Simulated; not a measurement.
# Ta2Re: one candidate structure, part 2 of 3

Aim: relax Ta2Re from this start, anatase type (I4_1/amd, No. 141), and see where it ends.

DFT PBE, scalar-relativistic, plane waves, PAW. Earlier steps stand in the parts before.

## 3. Coarse relaxation

Input file input.yaml:

```yaml
crystal:
  lattice:
    - [-2.1484051343, 2.1484051343, 5.4002447683]
    - [2.1484051343, -2.1484051343, 5.4002447683]
    - [2.1484051343, 2.1484051343, -5.4002447683]
  atoms:
    - { symbol: Ta, position: [0.2066, 0.2066, 0.0] }
    - { symbol: Ta, position: [0.9566, 0.4566, 0.5] }
    - { symbol: Ta, position: [0.5434, 0.0434, 0.5] }
    - { symbol: Ta, position: [0.7934, 0.7934, 0.0] }
    - { symbol: Re, position: [0.0, 0.0, 0.0] }
    - { symbol: Re, position: [0.75, 0.25, 0.5] }
basis:
  ecutwfc: 420
kpoints:
  mp_grid: { grid: [6, 6, 6] }
hamiltonian:
  xc: pbe
scf:
  occupations: { method: gaussian, width: 0.1 }
  lower_state_search: "off"
output:
  forces: true
  stress: true
  eigenvalues: true
relax:
  adjacent_minimum: "off"
  f_tol: 0.04
  max_steps: 70
  cell: { stress_tol: 0.4 }
```

The run is started by

```bash
> dft run input.yaml --threads 1 --pin off --max-ram 2560MiB --backend cpu --events-out ev --progress --plain --runs-dir out
```

What it wrote:

```text
Warning: RAYON_NUM_THREADS=1 ignored (pool sized by the plan → 1); use --threads N
basis.fft_grid_basis auto: the FFT boxes are laid along the combinations [[1, 0, 1], [0, 1, 1], [0, 0, 1]] of the cell's own vectors, 4.297, 4.297 and 6.196 Å long. The dense box has 30×30×45 points. Along the cell's own vectors, as sized, it would have 45×45×45, 2.25 times as many. Of the 16 symmetry operations that the crystal satisfies within crystal.symmetry.tolerance (time reversal apart; of a slab, those that keep its plane) the dense box along the cell's own vectors carries 16, and the one as laid loses 12 of those. basis.fft_grid_basis: typed keeps the cell's own vectors: state it where this run's energies or levels are differenced outside the engine with another run's, or held beside a run that keeps those vectors.
Engine: dft, aarch64-unknown-linux-gnu
Pseudopotentials: kind: paw
Pseudopotential: Ta, paw, valence charge 13, recommended cutoff 420 eV (normal), Ta.paw
Pseudopotential: Re, paw, valence charge 15, recommended cutoff 420 eV (normal), Re.paw
Functional definition: PBE
  parameter kappa = 0.804
  parameter beta = 0.06672455060314922
  exchange = pbe_x(kappa = kappa, mu = beta*pi^2/3)
  correlation = pbe_c(beta = beta)
Crystal: 6 atoms, lattice volume = 99.702 Å³
Basis set: ecut = 420 eV, 1947 PW (Γ), FFT grids on a1+a3, a2+a3, a3, exchange–correlation on 60×60×90 points (8 copies of the dense FFT grid, shifted against one another)
Bands: 50, of which v1, the nominal top of the filled ones, is band 41 counted from 1 (40 counted from 0)
Symmetry: 16 space group operations
Space group: I41/amd (ITA 141), of the structure as read, at distance tolerance 4.6e-5 Å
k-points: 30 of 216
Non-local potential: Ta, projectors of the file, l = 0: 3, l = 1: 2, l = 2: 2, l = 3: 1
Non-local potential: Re, projectors of the file, l = 0: 3, l = 1: 2, l = 2: 2, l = 3: 1
PAW form: soft (Blöchl's): semilocal exchange-correlation on the pseudo side does not see the compensation charge
PAW one-centre angular grid: Ta, 590 points (default); XC on 64 Gauss nodes
PAW one-centre angular grid: Re, 590 points (default); XC on 64 Gauss nodes
Initial density: superposition of atomic densities (neutral atoms: chi_scale 0, normalization atom), corrected by the library's trained network
Initial wavefunctions: pseudopotential atomic-orbital guess
Functional: x = pbe(κ = 0.804, μ = 0.2195149727645171), c = pbe(β = 0.06672455060314922)
SCF iter   1: F=—  HF=-61442.787983 eV  |F-HF|=—  |Δ(HF+E_count)|=         —  Δρ=1.06e-2  dr2=8.51e-2  ethr=1.77e-3  ⟨swp⟩=7.0  Hψ=6222  notcnv=0
preconditioner: auto → Kerker (q_TF=auto, 2.641 Å⁻¹)  [metal: Δε(μ)=0.031 eV  Ē_g=6.054 eV  σ=0.100 eV  W_gap=0.17  n_scr=32 (ndim 8)  ℏωp=21.7 eV  f_vac=0.000  D(μ)=4.00/eV (n_scr^D=32)]
SCF iter   2: F=—  HF=-61442.770878 eV  |F-HF|=—  |Δ(HF+E_count)|=   1.71e-2  Δρ=6.10e-3  dr2=3.38e-2  ethr=1.04e-4  ⟨swp⟩=1.1  Hψ=1820  notcnv=0
SCF iter   3: F=—  HF=-61442.759578 eV  |F-HF|=—  |Δ(HF+E_count)|=   1.13e-2  Δρ=1.14e-3  dr2=1.82e-3  ethr=4.12e-5  ⟨swp⟩=2.2  Hψ=2045  notcnv=0
SCF iter   4: F=—  HF=-61442.759369 eV  |F-HF|=—  |Δ(HF+E_count)|=   2.09e-4  Δρ=5.57e-4  dr2=6.14e-4  ethr=2.21e-6  ⟨swp⟩=2.0  Hψ=1940  notcnv=0
SCF iter   5: F=—  HF=-61442.759272 eV  |F-HF|=—  |Δ(HF+E_count)|=   9.71e-5  Δρ=1.47e-4  dr2=1.80e-5  ethr=7.49e-7  ⟨swp⟩=2.0  Hψ=1924  notcnv=0
SCF iter   6: F=—  HF=-61442.759279 eV  |F-HF|=—  |Δ(HF+E_count)|=   7.75e-6  Δρ=3.78e-5  dr2=1.51e-6  ethr=2.20e-8  ⟨swp⟩=2.0  Hψ=1947  notcnv=0  defer=1
SCF iter   7: F=-61442.759280 eV  HF=-61442.759280 eV  |F-HF|=1.06e-8  |Δ(HF+E_count)|=   4.54e-7  Δρ=5.49e-6  dr2=2.36e-8  ethr=1.22e-10  ⟨swp⟩=9.2  Hψ=6737  notcnv=0
SCF 1 converged in 7 iterations: F = -61442.759280 eV  dr2 = 2.36e-8
relax step   1: F+E_penalty+E_count = -61442.75927991 eV  Δ(F+E_penalty+E_count) = +0.000e0 eV  max|allowed force component| = 5.417e0 eV/Å  Δτ_max = 0.0000 Å  P = +127.290 GPa  Ω = 99.702 Å³  (7 SCF iters, dr2 threshold 1.00e-7 eV, accepted)
Crystal: 6 atoms, lattice volume = 114.387 Å³
Basis set: ecut = 420 eV, 2235 PW (Γ), FFT grids on a1+a3, a2+a3, a3, exchange–correlation on 60×60×90 points (8 copies of the dense FFT grid, shifted against one another)
Initial density: handed on by an earlier stage of this run
Initial wavefunctions: those handed on with the density
iter 1 solved again at ethr=1.32e-3 eV; its pass at ethr=3.10e-3 eV (dr2=1.08e0 eV) is discarded
SCF iter   1: F=—  HF=-61452.161918 eV  |F-HF|=—  |Δ(HF+E_count)|=         —  Δρ=1.86e-2  dr2=1.08e0  ethr=1.32e-3  ⟨swp⟩=1.0  Hψ=8033  notcnv=0
preconditioner: auto → Kerker (q_TF=auto, 2.581 Å⁻¹)  [metal: Δε(μ)=0.015 eV  Ē_g=5.200 eV  σ=0.100 eV  W_gap=0.08  n_scr=32 (ndim 8)  ℏωp=20.2 eV  f_vac=0.000  D(μ)=5.55/eV (n_scr^D=36)]
SCF iter   2: F=—  HF=-61452.017432 eV  |F-HF|=—  |Δ(HF+E_count)|=   1.44e-1  Δρ=1.03e-2  dr2=3.57e-1  ethr=1.32e-3  ⟨swp⟩=1.0  Hψ=1501  notcnv=0
SCF iter   3: F=—  HF=-61451.926744 eV  |F-HF|=—  |Δ(HF+E_count)|=   9.07e-2  Δρ=2.45e-3  dr2=1.97e-2  ethr=4.36e-4  ⟨swp⟩=2.1  Hψ=2230  notcnv=0
SCF iter   4: F=—  HF=-61451.921148 eV  |F-HF|=—  |Δ(HF+E_count)|=   5.60e-3  Δρ=7.41e-4  dr2=6.81e-4  ethr=2.41e-5  ⟨swp⟩=2.0  Hψ=2134  notcnv=0  defer=3
SCF iter   5: F=—  HF=-61451.921238 eV  |F-HF|=—  |Δ(HF+E_count)|=   8.97e-5  Δρ=1.67e-4  dr2=4.04e-5  ethr=8.30e-7  ⟨swp⟩=2.1  Hψ=1875  notcnv=0  defer=3
SCF iter   6: F=—  HF=-61451.921261 eV  |F-HF|=—  |Δ(HF+E_count)|=   2.28e-5  Δρ=2.89e-5  dr2=7.25e-7  ethr=4.93e-8  ⟨swp⟩=2.0  Hψ=1941  notcnv=0  defer=3
SCF iter   7: F=-61451.921261 eV  HF=-61451.921261 eV  |F-HF|=7.20e-10  |Δ(HF+E_count)|=   5.65e-7  Δρ=5.67e-6  dr2=3.91e-8  ethr=7.32e-10  ⟨swp⟩=9.0  Hψ=6117  notcnv=0
SCF 2 converged in 7 iterations: F = -61451.921261 eV  dr2 = 3.91e-8
relax step   2: F+E_penalty+E_count = -61451.92126139 eV  Δ(F+E_penalty+E_count) = -9.162e0 eV  max|allowed force component| = 2.758e0 eV/Å  Δτ_max = 0.0530 Å  P = +60.334 GPa  Ω = 114.387 Å³  energy of the carried Pulay correction = -1.056e-2 eV  (7 SCF iters, dr2 threshold 6.00e-7 eV, accepted)
Crystal: 6 atoms, lattice volume = 126.991 Å³
Basis set: ecut = 420 eV, 2459 PW (Γ), FFT grids on a1+a3, a2+a3, a3, exchange–correlation on 60×60×90 points (8 copies of the dense FFT grid, shifted against one another)
iter 1 solved again at ethr=1.02e-3 eV; its pass at ethr=3.10e-3 eV (dr2=8.36e-1 eV) is discarded
SCF iter   1: F=—  HF=-61456.108694 eV  |F-HF|=—  |Δ(HF+E_count)|=         —  Δρ=1.69e-2  dr2=8.33e-1  ethr=1.02e-3  ⟨swp⟩=1.0  Hψ=8179  notcnv=0
preconditioner: auto → Kerker (q_TF=auto, 2.536 Å⁻¹)  [metal: Δε(μ)=0.018 eV  Ē_g=4.629 eV  σ=0.100 eV  W_gap=0.10  n_scr=32 (ndim 8)  ℏωp=19.2 eV  f_vac=0.000  D(μ)=5.80/eV (n_scr^D=36)]
SCF iter   2: F=—  HF=-61456.006814 eV  |F-HF|=—  |Δ(HF+E_count)|=   1.02e-1  Δρ=8.94e-3  dr2=2.38e-1  ethr=1.02e-3  ⟨swp⟩=1.0  Hψ=1500  notcnv=0
SCF iter   3: F=—  HF=-61455.955239 eV  |F-HF|=—  |Δ(HF+E_count)|=   5.16e-2  Δρ=1.91e-3  dr2=1.36e-2  ethr=2.91e-4  ⟨swp⟩=2.0  Hψ=1976  notcnv=0
SCF iter   4: F=—  HF=-61455.951617 eV  |F-HF|=—  |Δ(HF+E_count)|=   3.62e-3  Δρ=5.99e-4  dr2=6.29e-4  ethr=1.66e-5  ⟨swp⟩=2.0  Hψ=1979  notcnv=0  defer=1
SCF iter   5: F=—  HF=-61455.951582 eV  |F-HF|=—  |Δ(HF+E_count)|=   3.53e-5  Δρ=1.38e-4  dr2=3.14e-5  ethr=7.68e-7  ⟨swp⟩=2.0  Hψ=1852  notcnv=0  defer=1
SCF iter   6: F=—  HF=-61455.951592 eV  |F-HF|=—  |Δ(HF+E_count)|=   1.04e-5  Δρ=3.14e-5  dr2=1.19e-6  ethr=3.83e-8  ⟨swp⟩=2.0  Hψ=1939  notcnv=0  defer=1
SCF iter   7: F=-61455.951593 eV  HF=-61455.951593 eV  |F-HF|=3.46e-9  |Δ(HF+E_count)|=   5.66e-7  Δρ=6.50e-6  dr2=5.38e-8  ethr=7.32e-10  ⟨swp⟩=8.9  Hψ=6126  notcnv=0
SCF 3 converged in 7 iterations: F = -61455.951593 eV  dr2 = 5.38e-8
relax step   3: F+E_penalty+E_count = -61455.95159290 eV  Δ(F+E_penalty+E_count) = -4.030e0 eV  max|allowed force component| = 9.348e-1 eV/Å  Δτ_max = 0.0882 Å  P = +23.420 GPa  Ω = 126.991 Å³  energy of the carried Pulay correction = -1.854e-2 eV  (7 SCF iters, dr2 threshold 6.00e-7 eV, accepted)
[... from here on, the SCF cycles and remarks between the steps are left out ...]
relax step   4: F+E_penalty+E_count = -61457.52914714 eV  Δ(F+E_penalty+E_count) = -1.578e0 eV  max|allowed force component| = 3.613e-1 eV/Å  Δτ_max = 0.1711 Å  P = +4.369 GPa  Ω = 132.311 Å³  energy of the carried Pulay correction = -2.165e-2 eV  (7 SCF iters, dr2 threshold 6.00e-7 eV, accepted)
relax step   5: F+E_penalty+E_count = -61458.29552964 eV  Δ(F+E_penalty+E_count) = -7.664e-1 eV  max|allowed force component| = 4.801e-1 eV/Å  Δτ_max = 0.1313 Å  P = -1.581 GPa  Ω = 131.251 Å³  energy of the carried Pulay correction = -2.104e-2 eV  (7 SCF iters, dr2 threshold 6.00e-7 eV, accepted)
relax step   6: F+E_penalty+E_count = -61458.99950925 eV  Δ(F+E_penalty+E_count) = -7.040e-1 eV  max|allowed force component| = 9.487e-1 eV/Å  Δτ_max = 0.1172 Å  P = -3.011 GPa  Ω = 127.485 Å³  energy of the carried Pulay correction = -1.883e-2 eV  (6 SCF iters, dr2 threshold 6.00e-7 eV, accepted)
relax step   7: F+E_penalty+E_count = -61459.71300397 eV  Δ(F+E_penalty+E_count) = -7.135e-1 eV  max|allowed force component| = 1.331e0 eV/Å  Δτ_max = 0.1236 Å  P = -2.646 GPa  Ω = 122.707 Å³  energy of the carried Pulay correction = -1.592e-2 eV  (6 SCF iters, dr2 threshold 6.00e-7 eV, accepted)
relax step   8: F+E_penalty+E_count = -61460.36037401 eV  Δ(F+E_penalty+E_count) = -6.474e-1 eV  max|allowed force component| = 1.292e0 eV/Å  Δτ_max = 0.1513 Å  P = +1.551 GPa  Ω = 116.002 Å³  energy of the carried Pulay correction = -1.163e-2 eV  (6 SCF iters, dr2 threshold 6.00e-7 eV, accepted)
relax step   9: F+E_penalty+E_count = -61460.74857061 eV  Δ(F+E_penalty+E_count) = -3.882e-1 eV  max|allowed force component| = 9.017e-1 eV/Å  Δτ_max = 0.1338 Å  P = -1.424 GPa  Ω = 114.770 Å³  energy of the carried Pulay correction = -1.081e-2 eV  (6 SCF iters, dr2 threshold 6.00e-7 eV, accepted)
relax step  10: F+E_penalty+E_count = -61461.05317288 eV  Δ(F+E_penalty+E_count) = -3.046e-1 eV  max|allowed force component| = 3.724e-1 eV/Å  Δτ_max = 0.1943 Å  P = +2.296 GPa  Ω = 109.838 Å³  energy of the carried Pulay correction = -7.444e-3 eV  (6 SCF iters, dr2 threshold 6.00e-7 eV, accepted)
relax step  11: F+E_penalty+E_count = -61460.88294250 eV  Δ(F+E_penalty+E_count) = +1.702e-1 eV  max|allowed force component| = 3.085e-1 eV/Å  Δτ_max = 0.0798 Å  P = -7.830 GPa  Ω = 114.657 Å³  energy of the carried Pulay correction = -1.074e-2 eV  (6 SCF iters, dr2 threshold 6.00e-7 eV, rejected (line search))
relax step  12: F+E_penalty+E_count = -61461.10140375 eV  Δ(F+E_penalty+E_count) = -4.823e-2 eV  max|allowed force component| = 2.126e-2 eV/Å  Δτ_max = 0.0329 Å  P = +0.335 GPa  Ω = 110.616 Å³  energy of the carried Pulay correction = -7.986e-3 eV  (7 SCF iters, accepted)
relax step  13: F+E_penalty+E_count = -61461.10161042 eV  Δ(F+E_penalty+E_count) = -2.067e-4 eV  max|allowed force component| = 2.810e-3 eV/Å  Δτ_max = 0.0016 Å  P = +0.020 GPa  Ω = 110.776 Å³  energy of the carried Pulay correction = -8.097e-3 eV  (6 SCF iters, dr2 threshold 6.00e-7 eV, accepted)
relax step  14: F+E_penalty+E_count = -61461.22205800 eV  Δ(F+E_penalty+E_count) = -1.204e-1 eV  max|allowed force component| = 2.435e-3 eV/Å  Δτ_max = 0.0000 Å  P = +1.360 GPa  Ω = 110.776 Å³  stress off target by 2.05e0 GPa  SCF on the basis re-selected at this cell (its energy is not comparable with the rows above)  (6 SCF iters)
relax step  15: F+E_penalty+E_count = -61461.22881742 eV  Δ(F+E_penalty+E_count) = -6.759e-3 eV  max|allowed force component| = 4.397e-3 eV/Å  Δτ_max = 0.0005 Å  P = +0.156 GPa  Ω = 111.443 Å³  energy of the carried Pulay correction = -3.303e-4 eV  (6 SCF iters, dr2 threshold 6.00e-7 eV, accepted)
iter 1 solved again at ethr=4.66e-8 eV; its pass at ethr=3.10e-3 eV (dr2=3.82e-5 eV) is discarded
SCF iter   1: F=—  HF=-61461.229086 eV  |F-HF|=—  |Δ(HF+E_count)|=         —  Δρ=1.59e-4  dr2=6.35e-7  ethr=4.66e-8  ⟨swp⟩=3.8  Hψ=9144  notcnv=0
preconditioner: auto → Kerker (q_TF=auto, 2.592 Å⁻¹)  [metal: Δε(μ)=0.009 eV  Ē_g=4.349 eV  σ=0.100 eV  W_gap=0.05  n_scr=34 (ndim 8)  ℏωp=20.5 eV  f_vac=0.000  D(μ)=6.50/eV (n_scr^D=60)]
SCF iter   2: F=—  HF=-61461.229142 eV  |F-HF|=—  |Δ(HF+E_count)|=   5.59e-5  Δρ=8.07e-5  dr2=1.63e-7  ethr=7.74e-10  ⟨swp⟩=1.8  Hψ=1677  notcnv=0
iter 3 did not close the SCF: its close was put off for the readings that it lacked (scf_convergence_deferred on its scf_iter line)
SCF iter   3: F=-61461.229159 eV  HF=-61461.229159 eV  |F-HF|=5.82e-11  |Δ(HF+E_count)|=   1.71e-5  Δρ=5.70e-7  dr2=2.55e-10  ethr=1.99e-10  ⟨swp⟩=1.0  Hψ=1500  notcnv=0
iter 4 did not close the SCF: its close was put off for the readings that it lacked (scf_convergence_deferred on its scf_iter line)
SCF iter   4: F=-61461.229159 eV  HF=-61461.229159 eV  |F-HF|=2.91e-11  |Δ(HF+E_count)|=  1.53e-10  Δρ=1.86e-7  dr2=2.89e-11  ethr=1.00e-12  ⟨swp⟩=2.0  Hψ=1877  notcnv=0
iter 5 did not close the SCF: its close was put off for the readings that it lacked (scf_convergence_deferred on its scf_iter line)
SCF iter   5: F=-61461.229159 eV  HF=-61461.229159 eV  |F-HF|=7.28e-12  |Δ(HF+E_count)|=  7.28e-12  Δρ=2.10e-8  dr2=5.24e-13  ethr=1.00e-12  ⟨swp⟩=1.0  Hψ=1500  notcnv=0
iter 6 did not close the SCF: its close was put off for the readings that it lacked (scf_convergence_deferred on its scf_iter line)
SCF iter   6: F=-61461.229159 eV  HF=-61461.229159 eV  |F-HF|=2.91e-11  |Δ(HF+E_count)|=  1.46e-11  Δρ=7.82e-9  dr2=9.05e-14  ethr=1.00e-12  ⟨swp⟩=1.0  Hψ=1500  notcnv=0
SCF iter   7: F=-61461.229159 eV  HF=-61461.229159 eV  |F-HF|=7.28e-12  |Δ(HF+E_count)|=  7.28e-12  Δρ=1.16e-9  dr2=1.88e-15  ethr=1.00e-12  ⟨swp⟩=1.2  Hψ=3184  notcnv=0
SCF 16 converged in 7 iterations: F = -61461.229159 eV  dr2 = 1.88e-15
relax step  16: F+E_penalty+E_count = -61461.22915923 eV  Δ(F+E_penalty+E_count) = -3.418e-4 eV  max|allowed force component| = 4.389e-3 eV/Å  Δτ_max = 0.0000 Å  P = +0.155 GPa  Ω = 111.443 Å³  stress off target by 2.04e-1 GPa  SCF on the basis re-selected at this cell (its energy is not comparable with the rows above)  (7 SCF iters)
basis re-selected at this cell: Δ(F+E_penalty+E_count) = -3.418e-4 eV, ΔP = -0.001 GPa vs the last step (what re-selecting the basis moved, of the pressure what is left beyond the Pulay correction that the steps carried, after the strain that the cell walked since its last selection, with what the two solves' SCF thresholds leave and, on support functions, any second-order correction that the steps lacked; it is no measure of the basis error at this ecutwfc). This SCF's stress stands 2.04e-1 GPa from its target on what of the cell is left free (relax.cell.stress_tol is 4.00e-1 GPa) and its largest allowed force component is 4.39e-3 eV/Å (relax.f_tol is 4.00e-2 eV/Å): within both
SCF converged after 7 iterations
Free energy (F): -61461.229159 eV
Harris-Foulkes:  -61461.229159 eV  (|F-HF|=7.28e-12)
Internal energy: -61461.196678 eV  (E = F + TS)
E sigma→0 (E₀):  -61461.212919 eV
Entropy (-TS):   -0.032481 eV (-5.414 meV/atom)
Fermi energy:    18.436985 eV
--- Per-component energies (eV) ---
  E_band       = -755.699816
  E_kinetic    = 2540.062765
  E_local      = -4477.636679  (includes V_loc(G=0)·N_el)
  E_nonlocal   = 164.436270
  E_hartree    = 1588.007679
  E_xc         = -1676.828672
  E_vxc        = -1418.027092  (∫ρ·V_xc dr)
  E_paw        = -50906.276991  (= ΣΔE_a)
  E_vpaw       = -740.550901  (= ΣTr[D̂ρ^β])
  E_aug_tail   = 0.000463  (compensation charges beyond the density's cutoff)
  E_ewald      = -8692.961513
  E_smearing   = -0.032481  (= −TS)
  E_closure    = 0.000000  (closes the sum)
  Σ components = -61461.229159   (vs F -61461.229159, Δ=0.00e0)
--- Forces (eV/Å), atoms counted from 1 ---
  atom   1  Ta     0.00000000    -0.00000000     0.00438895
  atom   2  Ta     0.00000000     0.00000000     0.00438895
  atom   3  Ta     0.00000000    -0.00000000    -0.00438895
  atom   4  Ta     0.00000000     0.00000000    -0.00438895
  atom   5  Re    -0.00000000    -0.00000000     0.00000000
  atom   6  Re    -0.00000000     0.00000000     0.00000000
  max |Σ_I F_I| component: 1.56e-17 eV/Å
--- Stress (GPa, compression-positive) ---
        0.203613       0.000000      -0.000000
        0.000000       0.203613      -0.000000
        0.000000      -0.000000       0.057538
  P = ⅓ Tr σ = 0.1549 GPa (1.549 kbar)
--- Band table (eV; the first three rows and the last of 30) ---
  k-point 0: bands = ["-60.9749", "-60.9689", "-49.2628", "-49.2371", "-49.1724", "-49.1712", "-23.0228", "-22.9878", "-22.9878", "-22.9456", "-22.9370", "-22.9370", "-16.2128", "-16.2128", "-15.9627", "-15.8602", "-15.7833", "-15.7833", "-15.7184", "-15.6452", "-15.6452", "-15.5762", "-15.2662", "-15.2662", "10.1701", "13.6198", "14.8350", "14.8350", "15.0143", "15.3841", "15.3953", "15.5328", "15.5328", "15.6848", "15.7989", "16.5179", "17.2138", "17.4063", "17.5271", "17.6772", "19.0716", "19.0716", "19.5640", "19.6689", "19.6689", "20.9069", "21.1012", "21.1012", "21.2185", "21.2568"]
  k-point 1: bands = ["-60.9745", "-60.9692", "-49.2567", "-49.2331", "-49.1773", "-49.1770", "-23.0246", "-22.9839", "-22.9776", "-22.9447", "-22.9328", "-22.9267", "-16.2139", "-16.1558", "-15.9087", "-15.8991", "-15.7884", "-15.7783", "-15.7188", "-15.6726", "-15.6714", "-15.5691", "-15.3128", "-15.3115", "10.6389", "13.9497", "14.3718", "14.6803", "14.8140", "15.2197", "15.2609", "15.5400", "15.6346", "15.7855", "16.5046", "16.6594", "16.9799", "17.0843", "17.8994", "18.1843", "18.3448", "19.2436", "19.3478", "19.7924", "20.3982", "20.6678", "20.8624", "21.1914", "21.2229", "21.2276"]
  k-point 2: bands = ["-60.9733", "-60.9702", "-49.2400", "-49.2218", "-49.1942", "-49.1894", "-23.0212", "-22.9899", "-22.9542", "-22.9305", "-22.9273", "-22.9122", "-16.1796", "-16.0075", "-15.9971", "-15.7957", "-15.7942", "-15.7903", "-15.7343", "-15.7242", "-15.6992", "-15.5596", "-15.4287", "-15.4257", "11.9029", "14.2037", "14.2932", "14.5077", "14.5750", "14.8451", "15.4172", "15.6737", "15.8075", "15.8378", "16.3343", "16.4229", "16.4634", "17.7277", "17.9741", "18.4639", "19.0236", "19.0807", "19.1194", "19.5124", "20.0711", "20.1903", "20.5944", "20.6240", "20.8904", "21.4618"]
  k-point 29: bands = ["-60.9719", "-60.9719", "-49.2508", "-49.2508", "-49.1709", "-49.1709", "-22.9991", "-22.9991", "-22.9840", "-22.9840", "-22.9260", "-22.9260", "-16.2213", "-16.2213", "-15.9111", "-15.9111", "-15.7561", "-15.7561", "-15.6621", "-15.6621", "-15.6494", "-15.6494", "-15.2663", "-15.2663", "12.8460", "12.8460", "13.6313", "13.6313", "14.8251", "14.8251", "15.1312", "15.1312", "15.7301", "15.7301", "16.6230", "16.6230", "16.6314", "16.6314", "18.1635", "18.1635", "19.1530", "19.1530", "19.8311", "19.8311", "19.8572", "19.8572", "20.2206", "20.2206", "20.4121", "20.4121"]
--- Relaxed structure (14 steps of the walk, 13 accepted, 2 SCFs on fresh bases) ---
  F+E_penalty+E_count = -61461.22915923 eV   max|allowed force component| = 4.389e-3 eV/Å   (the final SCF, on the basis selected at the relaxed cell)
  cell:  # Å, volume = 111.4427 Å³
    - [-2.585299251254381, 2.585299251254381, 4.1684051081452616]
    - [2.585299251254381, -2.585299251254381, 4.1684051081452616]
    - [2.585299251254381, 2.585299251254381, -4.1684051081452616]
  atoms:
    - { symbol: Ta, position: [0.3176056449995425, 0.3176056449995425, -1.0110213944071273e-34] }
    - { symbol: Ta, position: [1.0676056449995426, 0.5676056449995427, 0.5] }
    - { symbol: Ta, position: [0.4323943550004574, -0.06760564499954257, 0.5] }
    - { symbol: Ta, position: [0.6823943550004578, 0.6823943550004578, -2.369852421773604e-34] }
    - { symbol: Re, position: [-1.070768425263373e-18, -1.0707684252633726e-18, -5.909192259036925e-36] }
    - { symbol: Re, position: [0.75, 0.25, 0.5] }
```

It took 2.6 min on 1 thread of Arm Neoverse V2, shared host; peak memory 0.46 GiB.

Relaxation path:

```
step  energy from step 1 (eV/cell)  largest force component (eV/Å)  pressure (GPa)  volume (Å³)
   1                        0.0000                          5.4174          127.29        99.70
   2                       -9.1620                          2.7580           60.33       114.39
   3                      -13.1923                          0.9348           23.42       126.99
   4                      -14.7699                          0.3613            4.37       132.31
   5                      -15.5363                          0.4801           -1.58       131.25
   6                      -16.2402                          0.9487           -3.01       127.48
   7                      -16.9537                          1.3307           -2.65       122.71
   8                      -17.6011                          1.2923            1.55       116.00
   9                      -17.9893                          0.9017           -1.42       114.77
  10                      -18.2939                          0.3724            2.30       109.84
  11                      -18.1237                          0.3085           -7.83       114.66
  12                      -18.3421                          0.0213            0.33       110.62
  13                      -18.3423                          0.0028            0.02       110.78
  14                      -18.4628                          0.0024            1.36       110.78
  15                      -18.4695                          0.0044            0.16       111.44
  16                      -18.4699                          0.0044            0.15       111.44
```

Step 1 is the start. Steps 14, 16 each repeat the geometry before them on a plane-wave basis chosen anew, so the energy can jump there without any move. Step 11 was tried and not accepted.

Lengths and angles in the start's conventional setting:

|  | before | after | change |
| --- | --- | --- | --- |
| a (Å) | 4.297 | 5.171 | +20.3 % |
| b (Å) | 4.297 | 5.171 | +20.3 % |
| c (Å) | 10.800 | 8.337 | -22.8 % |
| volume (Å³/atom) | 16.62 | 18.57 | +11.8 % |
| shortest distance (Å) | 2.199 | 2.646 | +20.3 % |
| space group (0.01 Å) | I4_1/amd | I4_1/amd | same |

Forces and stress were held to the start's 16 operations: a distortion of lower symmetry was not tested.

(Part 2 of 3 ends here.)
